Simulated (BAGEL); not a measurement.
# HF/6-311+G(d,p) (density fitting with qzvpp-jkfit) run of CH5BFO− (SMILES C[BH-](O)F)

What is the vertical singlet–triplet gap of CH5BFO− at HF/6-311+G** (density fitting with qzvpp-jkfit)? 

The calculation is run with BAGEL 1.2.2.

**1. The system as given**

The species is CH5BFO− (9 atoms), meant as a singlet with charge -1. As SMILES, `C[BH-](O)F`. The coordinates come from a GFN2-xTB relaxation. This is one conformer, not always the lowest.

Bond lengths: C1–B2 1.640 Å, B2–O3 1.482 Å, B2–F4 1.465 Å, C1–H5 1.092 Å, C1–H6 1.090 Å, C1–H7 1.090 Å, B2–H8 1.240 Å, O3–H9 0.957 Å. Some angles: C1–B2–O3 110.1°, C1–B2–F4 109.4°, O3–B2–F4 107.9°, C1–B2–H8 112.1°, O3–B2–H8 111.6°, F4–B2–H8 105.6°, B2–C1–H5 111.3°, B2–C1–H6 111.5°, B2–C1–H7 111.0°, B2–O3–H9 106.0°.

**2. The energy at HF/6-311+G(d,p) (density fitting with qzvpp-jkfit)**

Input file calc.json:

```json
{ "bagel" : [

{
  "title" : "molecule",
  "basis" : "6-311+gss.json",
  "df_basis" : "qzvpp-jkfit",
  "angstrom" : true,
  "geometry" : [
    { "atom" : "C", "xyz" : [      -0.514550,       0.758990,      -0.631140 ] },
    { "atom" : "B", "xyz" : [       0.277390,      -0.485140,       0.087140 ] },
    { "atom" : "O", "xyz" : [       0.819160,      -0.054490,       1.397570 ] },
    { "atom" : "F", "xyz" : [      -0.659630,      -1.585220,       0.327010 ] },
    { "atom" : "H", "xyz" : [      -0.967480,       0.449140,      -1.574770 ] },
    { "atom" : "H", "xyz" : [      -1.309970,       1.147560,       0.004940 ] },
    { "atom" : "H", "xyz" : [       0.166530,       1.583190,      -0.845590 ] },
    { "atom" : "H", "xyz" : [       1.164420,      -0.956320,      -0.640040 ] },
    { "atom" : "H", "xyz" : [       1.024130,      -0.857700,       1.874880 ] }
  ]
},

{ "title" : "hf", "charge" : -1 },

{ "title" : "print", "file" : "orbitals.molden", "orbitals" : true }

]}
```

The basis set 6-311+G** is read from a file made from the Basis Set Exchange's data (not shown).

Started as:

```
BAGEL_NUM_THREADS=1 BAGEL calc.json > calc.out
```

What it wrote:

```text
* using 1 threads per process

  ===============================================================
  ===============================================================

  *** Geometry ***

  { "atom" : "C", "xyz" : [     -0.972359,      1.434283,     -1.192682 ] },
  { "atom" : "B", "xyz" : [      0.524191,     -0.916782,      0.164671 ] },
  { "atom" : "O", "xyz" : [      1.547988,     -0.102971,      2.641025 ] },
  { "atom" : "F", "xyz" : [     -1.246520,     -2.995632,      0.617959 ] },
  { "atom" : "H", "xyz" : [     -1.828272,      0.848752,     -2.975884 ] },
  { "atom" : "H", "xyz" : [     -2.475485,      2.168574,      0.009335 ] },
  { "atom" : "H", "xyz" : [      0.314696,      2.991796,     -1.597934 ] },
  { "atom" : "H", "xyz" : [      2.200435,     -1.807183,     -1.209500 ] },
  { "atom" : "H", "xyz" : [      1.935325,     -1.620818,      3.543010 ] },

  Number of auxiliary basis functions:      394

  Since a DF basis is specified, we compute 2- and 3-index integrals:
    o Being stored without compression. Storage requirement is 0.044 GB

  Number of basis functions:      118
  Number of electrons      :       33

    * METHOD: MOLECULE                             0.21

  *** RHF ***

  === Nuclear Repulsion ===
   116.8775406444

      * DIIS with orbital gradients will be used.

  === RHF iteration (6-311+gss.json) ===
      0       -239.46267190          0.03370777           0.06
      1       -239.75307307          0.02260983           0.06
      2       -239.93578572          0.00221532           0.06
      3       -239.93853426          0.00090247           0.06
      4       -239.93893897          0.00013839           0.06
      5       -239.93895746          0.00005493           0.06
      6       -239.93895931          0.00002676           0.06
      7       -239.93895982          0.00000464           0.06
      8       -239.93895983          0.00000220           0.06
      9       -239.93895983          0.00000068           0.06
     10       -239.93895983          0.00000028           0.06
     11       -239.93895983          0.00000008           0.06
     12       -239.93895983          0.00000004           0.06
     13       -239.93895983          0.00000001           0.06
     14       -239.93895983          0.00000000           0.06
    * SCF iteration converged.

    * Permanent dipole moment:
           (    0.137302,    -0.022008,    -0.198654) a.u.

    * METHOD: HF                                   1.09

    * METHOD: PRINT                                0.04

  ===============================================================
```

Run time: 1.5 s. Hardware: 1 thread of Arm Neoverse V1, shared host; peak memory 0.13 GiB.

**3. The triplet at the same level**

Input file input.json:

```json
{ "bagel" : [

{
  "title" : "molecule",
  "basis" : "6-311+gss.json",
  "df_basis" : "qzvpp-jkfit",
  "angstrom" : true,
  "geometry" : [
    { "atom" : "C", "xyz" : [   -0.514550,    0.758990,   -0.631140 ] },
    { "atom" : "B", "xyz" : [    0.277390,   -0.485140,    0.087140 ] },
    { "atom" : "O", "xyz" : [    0.819160,   -0.054490,    1.397570 ] },
    { "atom" : "F", "xyz" : [   -0.659630,   -1.585220,    0.327010 ] },
    { "atom" : "H", "xyz" : [   -0.967480,    0.449140,   -1.574770 ] },
    { "atom" : "H", "xyz" : [   -1.309970,    1.147560,    0.004940 ] },
    { "atom" : "H", "xyz" : [    0.166530,    1.583190,   -0.845590 ] },
    { "atom" : "H", "xyz" : [    1.164420,   -0.956320,   -0.640040 ] },
    { "atom" : "H", "xyz" : [    1.024130,   -0.857700,    1.874880 ] }
  ]
},
{
  "title" : "uhf",
  "charge" : -1,
  "nopen" : 2
},
{
  "title" : "print",
  "file" : "orbitals.molden",
  "orbitals" : true
}

]}
```

The basis set 6-311+G** is read from a file made from the Basis Set Exchange's data (not shown).

Started as:

```
BAGEL_NUM_THREADS=1 BAGEL input.json > input.out
```

What it wrote:

```text
* using 1 threads per process

  ===============================================================
  ===============================================================

  *** Geometry ***

  { "atom" : "C", "xyz" : [     -0.972359,      1.434283,     -1.192682 ] },
  { "atom" : "B", "xyz" : [      0.524191,     -0.916782,      0.164671 ] },
  { "atom" : "O", "xyz" : [      1.547988,     -0.102971,      2.641025 ] },
  { "atom" : "F", "xyz" : [     -1.246520,     -2.995632,      0.617959 ] },
  { "atom" : "H", "xyz" : [     -1.828272,      0.848752,     -2.975884 ] },
  { "atom" : "H", "xyz" : [     -2.475485,      2.168574,      0.009335 ] },
  { "atom" : "H", "xyz" : [      0.314696,      2.991796,     -1.597934 ] },
  { "atom" : "H", "xyz" : [      2.200435,     -1.807183,     -1.209500 ] },
  { "atom" : "H", "xyz" : [      1.935325,     -1.620818,      3.543010 ] },

  Number of auxiliary basis functions:      394

  Since a DF basis is specified, we compute 2- and 3-index integrals:
    o Being stored without compression. Storage requirement is 0.044 GB

  Number of basis functions:      118
  Number of electrons      :       33

    * METHOD: MOLECULE                             0.20

  *** Open-shell HF ***

  === Nuclear Repulsion ===
   116.8775406444

      * DIIS with orbital gradients will be used.

  === UHF iteration (6-311+gss.json) ===
      0       -239.19111396          0.06426071           0.11
      1       -239.47764041          0.05347873           0.12
      2       -239.61132169          0.03837623           0.12
      3       -239.74594742          0.00253085           0.12
      4       -239.74906571          0.00136028           0.12
      5       -239.75054371          0.00059348           0.12
      6       -239.75137820          0.00043593           0.12
      7       -239.75205496          0.00035727           0.12
      8       -239.75297530          0.00026209           0.11
      9       -239.75335547          0.00023553           0.11
     10       -239.75354904          0.00021224           0.12
     11       -239.75382037          0.00016543           0.12
     12       -239.75385405          0.00016712           0.12
     13       -239.75393252          0.00005730           0.12
     14       -239.75393612          0.00003162           0.12
     15       -239.75393789          0.00001862           0.11
     16       -239.75393892          0.00001707           0.12
     17       -239.75394005          0.00001451           0.11
     18       -239.75394056          0.00001487           0.11
     19       -239.75394020          0.00001470           0.12
     20       -239.75393999          0.00001467           0.12
     21       -239.75394006          0.00001467           0.12
     22       -239.75394067          0.00001480           0.12
     23       -239.75394032          0.00001482           0.12
     24       -239.75394046          0.00001481           0.12
     25       -239.75394049          0.00001482           0.11
     26       -239.75394061          0.00001487           0.12
     27       -239.75394007          0.00001492           0.12
     28       -239.75393856          0.00001491           0.11
     29       -239.75393870          0.00001515           0.12
     30       -239.75393832          0.00001500           0.12
     31       -239.75393767          0.00001436           0.11
     32       -239.75393288          0.00001401           0.12
     33       -239.75392447          0.00000984           0.12
     34       -239.75392057          0.00000864           0.11
     35       -239.75392053          0.00000417           0.12
     36       -239.75391989          0.00000272           0.12
     37       -239.75391983          0.00000180           0.12
     38       -239.75391978          0.00000120           0.12
     39       -239.75391977          0.00000069           0.12
     40       -239.75391977          0.00000034           0.12
     41       -239.75391977          0.00000019           0.11
     42       -239.75391977          0.00000009           0.11
     43       -239.75391977          0.00000006           0.11
     44       -239.75391977          0.00000004           0.12
     45       -239.75391977          0.00000004           0.11
     46       -239.75391977          0.00000004           0.11
     47       -239.75391977          0.00000004           0.12
     48       -239.75391977          0.00000004           0.12
     49       -239.75391977          0.00000004           0.12
     50       -239.75391977          0.00000003           0.11
     51       -239.75391977          0.00000003           0.11
     52       -239.75391977          0.00000002           0.11
     53       -239.75391977          0.00000002           0.11
     54       -239.75391977          0.00000002           0.12
     55       -239.75391977          0.00000001           0.12
     56       -239.75391977          0.00000000           0.12
    * SCF iteration converged.

    * S^2 (UHF) is 2.0264

    * Permanent dipole moment:
           (    1.397809,     0.582744,    -2.606278) a.u.

    * METHOD: UHF                                  6.77

    * METHOD: PRINT                                0.04

  ===============================================================
```

Run time: 7.2 s. Hardware: 1 thread of Arm Neoverse V1, shared host; peak memory 0.13 GiB.

**4. Results**

At HF/6-311+G** (density fitting with qzvpp-jkfit):

```
                                                      quantity          value
                                         singlet: total energy  -239.93896 Eh
                                          singlet: HOMO energy       -4.94 eV
                                          singlet: LUMO energy        5.10 eV
singlet: HOMO–LUMO gap (to an unbound level, set by the basis)       10.04 eV
                                         triplet: total energy  -239.75392 Eh
                                                 triplet: ⟨S²⟩          2.026
              vertical energy of the triplet above the singlet       5.035 eV
```

At this shape the triplet lies 5.04 eV (486 kJ/mol) above the singlet. For an anion a state so high probably lies above electron detachment.
